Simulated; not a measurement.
# BiRu2: a trial structure relaxed, part 3 of 3

Aim: relax BiRu2 from this start, TbCd2 type (P6/mmm, No. 191), and see where it ends.

DFT PBE, scalar-relativistic, plane waves, PAW. The steps go on from the part before.

### 4 Full relaxation

The input, input.yaml:

```yaml
crystal:
  lattice:
    - [4.3972098363, 0.0, 0.0]
    - [-2.1986049182, 3.808095424, 0.0]
    - [0.0, 0.0, 3.3211973261]
  atoms:
    - { symbol: Bi, position: [0.0, 0.0, 0.0] }
    - { symbol: Ru, position: [0.3333333333, 0.6666666667, 0.5] }
    - { symbol: Ru, position: [0.6666666667, 0.3333333333, 0.5] }
basis:
  ecutwfc: 420
kpoints:
  mp_grid: { grid: [12, 12, 14] }
hamiltonian:
  xc: pbe
scf:
  occupations: { method: gaussian, width: 0.1 }
output:
  forces: true
  stress: true
  eigenvalues: true
relax:
  adjacent_minimum: "off"
  f_tol: 0.01
  max_steps: 80
  cell: { stress_tol: 0.05 }
```

On the command line:

```sh
$ dft run input.yaml --threads 1 --pin off --max-ram 2560MiB --backend cpu --events-out ev --progress --plain --runs-dir out
```

What it wrote:

```text
Warning: RAYON_NUM_THREADS=1 ignored (pool sized by the plan → 1); use --threads N
Engine: dft, x86_64-unknown-linux-gnu
Pseudopotentials: kind: paw
Pseudopotential: Bi, paw, valence charge 15, recommended cutoff 420 eV (normal), Bi.paw
Pseudopotential: Ru, paw, valence charge 16, recommended cutoff 420 eV (normal), Ru.paw
Functional definition: PBE
  parameter kappa = 0.804
  parameter beta = 0.06672455060314922
  exchange = pbe_x(kappa = kappa, mu = beta*pi^2/3)
  correlation = pbe_c(beta = beta)
Crystal: 3 atoms, lattice volume = 55.613 Å³
Basis set: ecut = 420 eV, 1121 PW (Γ), exchange–correlation on 60×60×48 points (8 copies of the dense FFT grid, shifted against one another)
Bands: 29, of which v1, the nominal top of the filled ones, is band 24 counted from 1 (23 counted from 0)
Symmetry: 24 space group operations
Space group: P6/mmm (ITA 191), of the structure as read, at distance tolerance 3.8e-5 Å
k-points: 152 of 2016
Non-local potential: Bi, projectors of the file, l = 0: 2, l = 1: 2, l = 2: 2, l = 3: 2
Non-local potential: Ru, projectors of the file, l = 0: 3, l = 1: 2, l = 2: 2, l = 3: 1
PAW form: soft (Blöchl's): semilocal exchange-correlation on the pseudo side does not see the compensation charge
PAW one-centre angular grid: Bi, 590 points (default); XC on 64 Gauss nodes
PAW one-centre angular grid: Ru, 590 points (default); XC on 64 Gauss nodes
Initial density: superposition of atomic densities (neutral atoms: chi_scale 0, normalization atom), corrected by the library's trained network
Initial wavefunctions: pseudopotential atomic-orbital guess
Functional: x = pbe(κ = 0.804, μ = 0.2195149727645171), c = pbe(β = 0.06672455060314922)
SCF iter   1: F=—  HF=-24151.777618 eV  |F-HF|=—  |Δ(HF+E_count)|=         —  Δρ=9.94e-3  dr2=2.81e-2  ethr=1.77e-3  ⟨swp⟩=4.9  Hψ=15503  notcnv=0
preconditioner: auto → Kerker (q_TF=auto, 2.653 Å⁻¹)  [metal: Δε(μ)=0.006 eV  Ē_g=12.476 eV  σ=0.100 eV  W_gap=0.04  n_scr=20 (ndim 8)  ℏωp=27.7 eV  f_vac=0.000  D(μ)=5.13/eV (n_scr^D=58)]
SCF iter   2: F=—  HF=-24151.775567 eV  |F-HF|=—  |Δ(HF+E_count)|=   2.05e-3  Δρ=4.10e-3  dr2=5.41e-3  ethr=5.98e-5  ⟨swp⟩=2.1  Hψ=7315  notcnv=0
SCF iter   3: F=—  HF=-24151.775253 eV  |F-HF|=—  |Δ(HF+E_count)|=   3.14e-4  Δρ=8.40e-4  dr2=1.83e-4  ethr=1.15e-5  ⟨swp⟩=2.4  Hψ=6650  notcnv=0
SCF iter   4: F=—  HF=-24151.775328 eV  |F-HF|=—  |Δ(HF+E_count)|=   7.51e-5  Δρ=1.54e-4  dr2=1.07e-5  ethr=3.90e-7  ⟨swp⟩=2.4  Hψ=7244  notcnv=0
SCF iter   5: F=—  HF=-24151.775356 eV  |F-HF|=—  |Δ(HF+E_count)|=   2.78e-5  Δρ=3.37e-5  dr2=6.73e-7  ethr=2.27e-8  ⟨swp⟩=2.2  Hψ=6619  notcnv=0
SCF iter   6: F=-24151.775356 eV  HF=-24151.775356 eV  |F-HF|=7.98e-9  |Δ(HF+E_count)|=   3.61e-8  Δρ=1.05e-5  dr2=3.91e-8  ethr=2.13e-10  ⟨swp⟩=7.2  Hψ=19987  notcnv=0
SCF 1 converged in 6 iterations: F = -24151.775356 eV  dr2 = 3.91e-8
relax step   1: F+E_penalty+E_count = -24151.77535578 eV  Δ(F+E_penalty+E_count) = +0.000e0 eV  max|allowed force component| = 2.621e-17 eV/Å  Δτ_max = 0.0000 Å  P = -0.269 GPa  Ω = 55.613 Å³  (6 SCF iters, dr2 threshold 1.00e-7 eV, accepted)
Crystal: 3 atoms, lattice volume = 55.447 Å³
Initial density: handed on by an earlier stage of this run
Initial wavefunctions: those handed on with the density
iter 1 solved again at ethr=6.87e-8 eV; its pass at ethr=3.10e-3 eV (dr2=3.23e-5 eV) is discarded
SCF iter   1: F=—  HF=-24151.775489 eV  |F-HF|=—  |Δ(HF+E_count)|=         —  Δρ=2.96e-4  dr2=1.80e-5  ethr=6.87e-8  ⟨swp⟩=3.0  Hψ=21976  notcnv=0
preconditioner: auto → Kerker (q_TF=auto, 2.654 Å⁻¹)  [metal: Δε(μ)=0.004 eV  Ē_g=12.472 eV  σ=0.100 eV  W_gap=0.02  n_scr=20 (ndim 8)  ℏωp=27.8 eV  f_vac=0.000  D(μ)=5.12/eV (n_scr^D=58)]
SCF iter   2: F=—  HF=-24151.775510 eV  |F-HF|=—  |Δ(HF+E_count)|=   2.05e-5  Δρ=1.65e-4  dr2=6.87e-6  ethr=3.83e-8  ⟨swp⟩=1.0  Hψ=4408  notcnv=0
iter 3 did not close the SCF: its close was put off for the readings that it lacked (scf_convergence_deferred on its scf_iter line)
SCF iter   3: F=-24151.775509 eV  HF=-24151.775509 eV  |F-HF|=1.23e-7  |Δ(HF+E_count)|=   6.17e-7  Δρ=2.02e-5  dr2=2.83e-7  ethr=1.46e-8  ⟨swp⟩=2.1  Hψ=5439  notcnv=0
iter 4 did not close the SCF: its close was put off for the readings that it lacked (scf_convergence_deferred on its scf_iter line)
SCF iter   4: F=-24151.775509 eV  HF=-24151.775509 eV  |F-HF|=7.26e-9  |Δ(HF+E_count)|=   5.04e-8  Δρ=4.92e-6  dr2=1.67e-8  ethr=6.03e-10  ⟨swp⟩=2.2  Hψ=5728  notcnv=0
iter 5 did not close the SCF: its close was put off for the readings that it lacked (scf_convergence_deferred on its scf_iter line)
SCF iter   5: F=-24151.775509 eV  HF=-24151.775509 eV  |F-HF|=2.58e-10  |Δ(HF+E_count)|=   3.17e-9  Δρ=1.23e-6  dr2=8.35e-10  ethr=3.56e-11  ⟨swp⟩=2.0  Hψ=5855  notcnv=0
SCF iter   6: F=-24151.775509 eV  HF=-24151.775509 eV  |F-HF|=7.28e-12  |Δ(HF+E_count)|=  7.28e-11  Δρ=2.18e-7  dr2=2.16e-11  ethr=1.78e-12  ⟨swp⟩=1.5  Hψ=11492  notcnv=0
SCF 2 converged in 6 iterations: F = -24151.775509 eV  dr2 = 2.16e-11
relax step   2: F+E_penalty+E_count = -24151.77550891 eV  Δ(F+E_penalty+E_count) = -1.531e-4 eV  max|allowed force component| = 2.313e-17 eV/Å  Δτ_max = 0.0000 Å  P = +0.297 GPa  Ω = 55.447 Å³  energy of the carried Pulay correction = +6.772e-5 eV  (6 SCF iters, dr2 threshold 3.00e-7 eV, accepted)
Crystal: 3 atoms, lattice volume = 55.563 Å³
iter 1 solved again at ethr=2.93e-8 eV; its pass at ethr=3.10e-3 eV (dr2=1.38e-5 eV) is discarded
SCF iter   1: F=—  HF=-24151.775576 eV  |F-HF|=—  |Δ(HF+E_count)|=         —  Δρ=1.52e-4  dr2=7.06e-6  ethr=2.93e-8  ⟨swp⟩=3.0  Hψ=21871  notcnv=0
preconditioner: auto → Kerker (q_TF=auto, 2.653 Å⁻¹)  [metal: Δε(μ)=0.003 eV  Ē_g=12.460 eV  σ=0.100 eV  W_gap=0.02  n_scr=20 (ndim 8)  ℏωp=27.7 eV  f_vac=0.000  D(μ)=5.14/eV (n_scr^D=58)]
SCF iter   2: F=—  HF=-24151.775597 eV  |F-HF|=—  |Δ(HF+E_count)|=   2.12e-5  Δρ=8.32e-5  dr2=2.21e-6  ethr=1.50e-8  ⟨swp⟩=1.0  Hψ=4409  notcnv=0
iter 3 did not close the SCF: its close was put off for the readings that it lacked (scf_convergence_deferred on its scf_iter line)
SCF iter   3: F=-24151.775597 eV  HF=-24151.775597 eV  |F-HF|=6.36e-8  |Δ(HF+E_count)|=   3.74e-7  Δρ=1.28e-5  dr2=1.38e-7  ethr=4.69e-9  ⟨swp⟩=2.4  Hψ=5997  notcnv=0
iter 4 did not close the SCF: its close was put off for the readings that it lacked (scf_convergence_deferred on its scf_iter line)
SCF iter   4: F=-24151.775597 eV  HF=-24151.775597 eV  |F-HF|=4.43e-9  |Δ(HF+E_count)|=   2.84e-8  Δρ=3.55e-6  dr2=9.15e-9  ethr=2.94e-10  ⟨swp⟩=2.2  Hψ=5968  notcnv=0
iter 5 did not close the SCF: its close was put off for the readings that it lacked (scf_convergence_deferred on its scf_iter line)
SCF iter   5: F=-24151.775597 eV  HF=-24151.775597 eV  |F-HF|=6.18e-11  |Δ(HF+E_count)|=   1.75e-9  Δρ=6.33e-7  dr2=2.42e-10  ethr=1.95e-11  ⟨swp⟩=2.0  Hψ=5876  notcnv=0
SCF iter   6: F=-24151.775597 eV  HF=-24151.775597 eV  |F-HF|=3.64e-12  |Δ(HF+E_count)|=  2.18e-11  Δρ=1.76e-7  dr2=1.39e-11  ethr=1.00e-12  ⟨swp⟩=1.3  Hψ=12112  notcnv=0
SCF 3 converged in 6 iterations: F = -24151.775597 eV  dr2 = 1.39e-11
relax step   3: F+E_penalty+E_count = -24151.77559685 eV  Δ(F+E_penalty+E_count) = -8.795e-5 eV  max|allowed force component| = 1.850e-17 eV/Å  Δτ_max = 0.0000 Å  P = +0.033 GPa  Ω = 55.563 Å³  energy of the carried Pulay correction = +2.875e-5 eV  (6 SCF iters, dr2 threshold 2.23e-7 eV, accepted)
Crystal: 3 atoms, lattice volume = 55.602 Å³
iter 1 solved again at ethr=2.79e-8 eV; its pass at ethr=3.10e-3 eV (dr2=1.31e-5 eV) is discarded
SCF iter   1: F=—  HF=-24151.775583 eV  |F-HF|=—  |Δ(HF+E_count)|=         —  Δρ=1.55e-4  dr2=4.84e-6  ethr=2.79e-8  ⟨swp⟩=3.0  Hψ=21400  notcnv=0
preconditioner: auto → Kerker (q_TF=auto, 2.653 Å⁻¹)  [metal: Δε(μ)=0.005 eV  Ē_g=12.457 eV  σ=0.100 eV  W_gap=0.03  n_scr=20 (ndim 8)  ℏωp=27.7 eV  f_vac=0.000  D(μ)=5.16/eV (n_scr^D=58)]
SCF iter   2: F=—  HF=-24151.775605 eV  |F-HF|=—  |Δ(HF+E_count)|=   2.22e-5  Δρ=8.49e-5  dr2=1.79e-6  ethr=1.03e-8  ⟨swp⟩=1.0  Hψ=4411  notcnv=0
SCF iter   3: F=—  HF=-24151.775605 eV  |F-HF|=—  |Δ(HF+E_count)|=   3.11e-7  Δρ=1.11e-5  dr2=1.15e-7  ethr=3.82e-9  ⟨swp⟩=1.8  Hψ=5270  notcnv=0
iter 4 did not close the SCF: its close was put off for the readings that it lacked (scf_convergence_deferred on its scf_iter line)
SCF iter   4: F=-24151.775605 eV  HF=-24151.775605 eV  |F-HF|=3.94e-9  |Δ(HF+E_count)|=   2.83e-8  Δρ=3.40e-6  dr2=8.09e-9  ethr=2.45e-10  ⟨swp⟩=2.0  Hψ=5535  notcnv=0
iter 5 did not close the SCF: its close was put off for the readings that it lacked (scf_convergence_deferred on its scf_iter line)
SCF iter   5: F=-24151.775605 eV  HF=-24151.775605 eV  |F-HF|=2.91e-11  |Δ(HF+E_count)|=   1.86e-9  Δρ=6.43e-7  dr2=1.75e-10  ethr=1.72e-11  ⟨swp⟩=2.1  Hψ=6291  notcnv=0
SCF iter   6: F=-24151.775605 eV  HF=-24151.775605 eV  |F-HF|=1.09e-11  |Δ(HF+E_count)|=  9.82e-11  Δρ=1.65e-7  dr2=1.37e-11  ethr=1.00e-12  ⟨swp⟩=1.9  Hψ=12291  notcnv=0
SCF 4 converged in 6 iterations: F = -24151.775605 eV  dr2 = 1.37e-11
relax step   4: F+E_penalty+E_count = -24151.77560503 eV  Δ(F+E_penalty+E_count) = -8.177e-6 eV  max|allowed force component| = 7.710e-18 eV/Å  Δτ_max = 0.0000 Å  P = -0.010 GPa  Ω = 55.602 Å³  energy of the carried Pulay correction = +1.821e-5 eV  (6 SCF iters, dr2 threshold 1.59e-8 eV, accepted)
Initial wavefunctions: pseudopotential atomic-orbital guess (no wavefunctions were taken with the density)
iter 1 solved again at ethr=4.90e-8 eV; its pass at ethr=3.10e-3 eV (dr2=2.30e-5 eV) is discarded
SCF iter   1: F=—  HF=-24151.775555 eV  |F-HF|=—  |Δ(HF+E_count)|=         —  Δρ=3.79e-5  dr2=2.16e-8  ethr=4.90e-8  ⟨swp⟩=4.1  Hψ=29616  notcnv=0
SCF iter   2: F=—  HF=-24151.775581 eV  |F-HF|=—  |Δ(HF+E_count)|=   2.60e-5  Δρ=1.92e-5  dr2=5.13e-9  ethr=4.59e-11  ⟨swp⟩=2.9  Hψ=8864  notcnv=0
SCF iter   3: F=—  HF=-24151.775582 eV  |F-HF|=—  |Δ(HF+E_count)|=   7.24e-7  Δρ=1.10e-6  dr2=5.49e-11  ethr=1.09e-11  ⟨swp⟩=1.1  Hψ=4421  notcnv=0
iter 4 did not close the SCF: its close was put off for the readings that it lacked (scf_convergence_deferred on its scf_iter line)
SCF iter   4: F=-24151.775582 eV  HF=-24151.775582 eV  |F-HF|=3.64e-12  |Δ(HF+E_count)|=   2.22e-9  Δρ=9.48e-8  dr2=1.94e-12  ethr=1.00e-12  ⟨swp⟩=1.1  Hψ=4424  notcnv=0
iter 5 did not close the SCF: its close was put off for the readings that it lacked (scf_convergence_deferred on its scf_iter line)
SCF iter   5: F=-24151.775582 eV  HF=-24151.775582 eV  |F-HF|=0.00e0  |Δ(HF+E_count)|=  7.28e-12  Δρ=3.62e-8  dr2=4.51e-13  ethr=1.00e-12  ⟨swp⟩=1.0  Hψ=4408  notcnv=0
iter 6 did not close the SCF: its close was put off for the readings that it lacked (scf_convergence_deferred on its scf_iter line)
SCF iter   6: F=-24151.775582 eV  HF=-24151.775582 eV  |F-HF|=3.64e-12  |Δ(HF+E_count)|=  3.64e-12  Δρ=8.68e-9  dr2=4.91e-14  ethr=1.00e-12  ⟨swp⟩=1.0  Hψ=4408  notcnv=0
iter 7 did not close the SCF: its close was put off for the readings that it lacked (scf_convergence_deferred on its scf_iter line)
SCF iter   7: F=-24151.775582 eV  HF=-24151.775582 eV  |F-HF|=0.00e0  |Δ(HF+E_count)|=  3.64e-12  Δρ=3.10e-9  dr2=1.46e-15  ethr=1.00e-12  ⟨swp⟩=1.0  Hψ=4408  notcnv=0
SCF iter   8: F=-24151.775582 eV  HF=-24151.775582 eV  |F-HF|=0.00e0  |Δ(HF+E_count)|=  7.28e-12  Δρ=8.08e-10  dr2=3.28e-16  ethr=1.00e-12  ⟨swp⟩=3.0  Hψ=14622  notcnv=0
SCF 5 converged in 8 iterations: F = -24151.775582 eV  dr2 = 3.28e-16
relax step   5: F+E_penalty+E_count = -24151.77558209 eV  Δ(F+E_penalty+E_count) = +2.294e-5 eV  max|allowed force component| = 1.272e-17 eV/Å  Δτ_max = 0.0000 Å  P = -0.010 GPa  Ω = 55.602 Å³  stress off target by 2.04e-2 GPa  SCF on the basis re-selected at this cell (its energy is not comparable with the rows above)  (8 SCF iters)
basis re-selected at this cell: Δ(F+E_penalty+E_count) = +2.294e-5 eV, ΔP = +0.001 GPa vs the last step (what re-selecting the basis moved, of the pressure what is left beyond the Pulay correction that the steps carried, after the strain that the cell walked since its last selection, with what the two solves' SCF thresholds leave and, on support functions, any second-order correction that the steps lacked; it is no measure of the basis error at this ecutwfc). This SCF's stress stands 2.04e-2 GPa from its target on what of the cell is left free (relax.cell.stress_tol is 5.00e-2 GPa) and its largest allowed force component is 1.27e-17 eV/Å (relax.f_tol is 1.00e-2 eV/Å): within both
SCF converged after 8 iterations
Free energy (F): -24151.775582 eV
Harris-Foulkes:  -24151.775582 eV  (|F-HF|=0.00e0)
Internal energy: -24151.749783 eV  (E = F + TS)
E sigma→0 (E₀):  -24151.762682 eV
Entropy (-TS):   -0.025799 eV (-8.600 meV/atom)
Fermi energy:    18.127774 eV
--- Per-component energies (eV) ---
  E_band       = -249.569637
  E_kinetic    = 1334.919946
  E_local      = -4309.240484  (includes V_loc(G=0)·N_el)
  E_nonlocal   = 1253.756693
  E_hartree    = 1413.481551
  E_xc         = -530.607291
  E_vxc        = -620.466939  (∫ρ·V_xc dr)
  E_paw        = -17588.965227  (= ΣΔE_a)
  E_vpaw       = -735.501193  (= ΣTr[D̂ρ^β])
  E_aug_tail   = -0.000762  (compensation charges beyond the density's cutoff)
  E_ewald      = -5725.094208
  E_smearing   = -0.025799  (= −TS)
  E_closure    = -0.000000  (closes the sum)
  Σ components = -24151.775582   (vs F -24151.775582, Δ=0.00e0)
--- Forces (eV/Å), atoms counted from 1 ---
  atom   1  Bi    -0.00000000     0.00000000     0.00000000
  atom   2  Ru     0.00000000    -0.00000000     0.00000000
  atom   3  Ru    -0.00000000     0.00000000     0.00000000
  max |Σ_I F_I| component: 4.63e-18 eV/Å
--- Stress (GPa, compression-positive) ---
       -0.020435       0.000000       0.000000
        0.000000      -0.020435       0.000000
        0.000000       0.000000       0.011718
  P = ⅓ Tr σ = -0.0097 GPa (-0.097 kbar)
--- Band table (eV; the first three rows and the last of 152) ---
  k-point 0: bands = ["-54.4240", "-54.2485", "-24.7668", "-24.7668", "-24.2662", "-24.1397", "-24.1397", "-24.1113", "-4.8843", "-4.7076", "-4.7076", "-4.7004", "-4.7004", "5.2530", "13.9556", "13.9556", "14.4852", "15.9457", "15.9457", "16.0520", "16.0520", "16.6534", "18.1020", "18.1020", "18.2860", "20.4622", "21.4669", "21.4669", "23.0156"]
  k-point 1: bands = ["-54.4238", "-54.2483", "-24.7665", "-24.7665", "-24.2694", "-24.1395", "-24.1395", "-24.1138", "-4.8721", "-4.7118", "-4.7118", "-4.7005", "-4.7005", "5.3227", "14.0044", "14.0044", "14.4722", "15.8620", "15.8620", "16.0793", "16.0793", "16.7436", "18.0226", "18.0226", "18.1292", "20.3106", "21.5099", "21.5099", "23.1481"]
  k-point 2: bands = ["-54.4234", "-54.2479", "-24.7655", "-24.7655", "-24.2781", "-24.1390", "-24.1390", "-24.1208", "-4.8377", "-4.7235", "-4.7235", "-4.7008", "-4.7008", "5.5299", "14.1477", "14.1477", "14.3611", "15.6831", "15.6831", "16.1083", "16.1083", "17.0071", "17.7275", "17.8033", "17.8033", "20.0885", "21.6208", "21.6208", "23.5219"]
  k-point 151: bands = ["-54.3337", "-54.3337", "-24.8391", "-24.4504", "-24.4504", "-24.2455", "-24.2455", "-24.0526", "-4.7928", "-4.7928", "-4.6859", "-4.6859", "-4.6272", "7.6559", "12.1165", "13.7642", "13.7642", "15.1498", "15.1498", "16.1781", "16.2957", "18.0105", "18.0105", "18.2139", "19.8257", "19.8295", "19.8295", "20.2391", "20.2391"]
--- Relaxed structure (4 steps of the walk, 4 accepted, 1 SCFs on fresh bases) ---
  F+E_penalty+E_count = -24151.77558209 eV   max|allowed force component| = 1.272e-17 eV/Å   (the final SCF, on the basis selected at the relaxed cell)
  cell:  # Å, volume = 55.6022 Å³
    - [4.389887868700458, 2.881933987753284e-11, 5.546654579195719e-34]
    - [-2.1949439343751873, 3.801754414045314, 4.290352247571091e-35]
    - [4.189368950530044e-34, 2.792912633686696e-34, 3.331610390086176]
  atoms:
    - { symbol: Bi, position: [-1.9719909096992855e-35, 9.833954677761853e-36, 3.347456732468656e-36] }
    - { symbol: Ru, position: [0.3333333333333332, 0.6666666666666666, 0.5] }
    - { symbol: Ru, position: [0.6666666666666665, 0.3333333333333333, 0.5] }
```

It took 58 s on 1 thread of Intel Xeon 6975P-C (Granite Rapids), shared host; peak memory 0.51 GiB.

Relaxation path:

| step | energy from step 1 (eV/cell) | largest force component (eV/Å) | pressure (GPa) | volume (Å³) |
| --- | --- | --- | --- | --- |
| 1 | 0.0000 | 0.0000 | -0.27 | 55.61 |
| 2 | -0.0002 | 0.0000 | 0.30 | 55.45 |
| 3 | -0.0002 | 0.0000 | 0.03 | 55.56 |
| 4 | -0.0002 | 0.0000 | -0.01 | 55.60 |
| 5 | -0.0002 | 0.0000 | -0.01 | 55.60 |

Step 1 is the start. Step 5 repeats the geometry before it on a plane-wave basis chosen anew for that cell, so its energy need not be comparable with the rows above.

|  | before | after | change |
| --- | --- | --- | --- |
| a (Å) | 4.397 | 4.390 | -0.2 % |
| b (Å) | 4.397 | 4.390 | -0.2 % |
| c (Å) | 3.321 | 3.332 | +0.3 % |
| volume (Å³/atom) | 18.54 | 18.53 | 0.0 % |
| shortest distance (Å) | 2.539 | 2.535 | -0.2 % |
| space group (0.01 Å) | P6/mmm | P6/mmm | same |

Forces and stress were held to the start's 24 operations: a distortion of lower symmetry was not tested.

### 5 Results

The summary covers parts 1 to 3. Changes of volume or cell count from the first structure of part 1.

Formation energies count from the elements, computed with the same settings in runs not shown here.

| quantity | value |
| --- | --- |
| cell | a = 4.390 Å, b = 4.390 Å, c = 3.332 Å, α = 90.00°, β = 90.00°, γ = 120.00° |
| space group | P6/mmm (No. 191) |
| volume | 18.53 Å³/atom |
| gap on the mesh | none (metal) |
| formation energy from the elements | +0.722 eV/atom |

What this shows: The space group stayed P6/mmm, and from the first guess the volume went from 17.49 to 18.53 Å³/atom. The formation energy of +0.72 eV/atom is positive, so the elements lie lower than this structure; another structure of the compound can lie lower. The runs treat Bi without spin-orbit coupling.
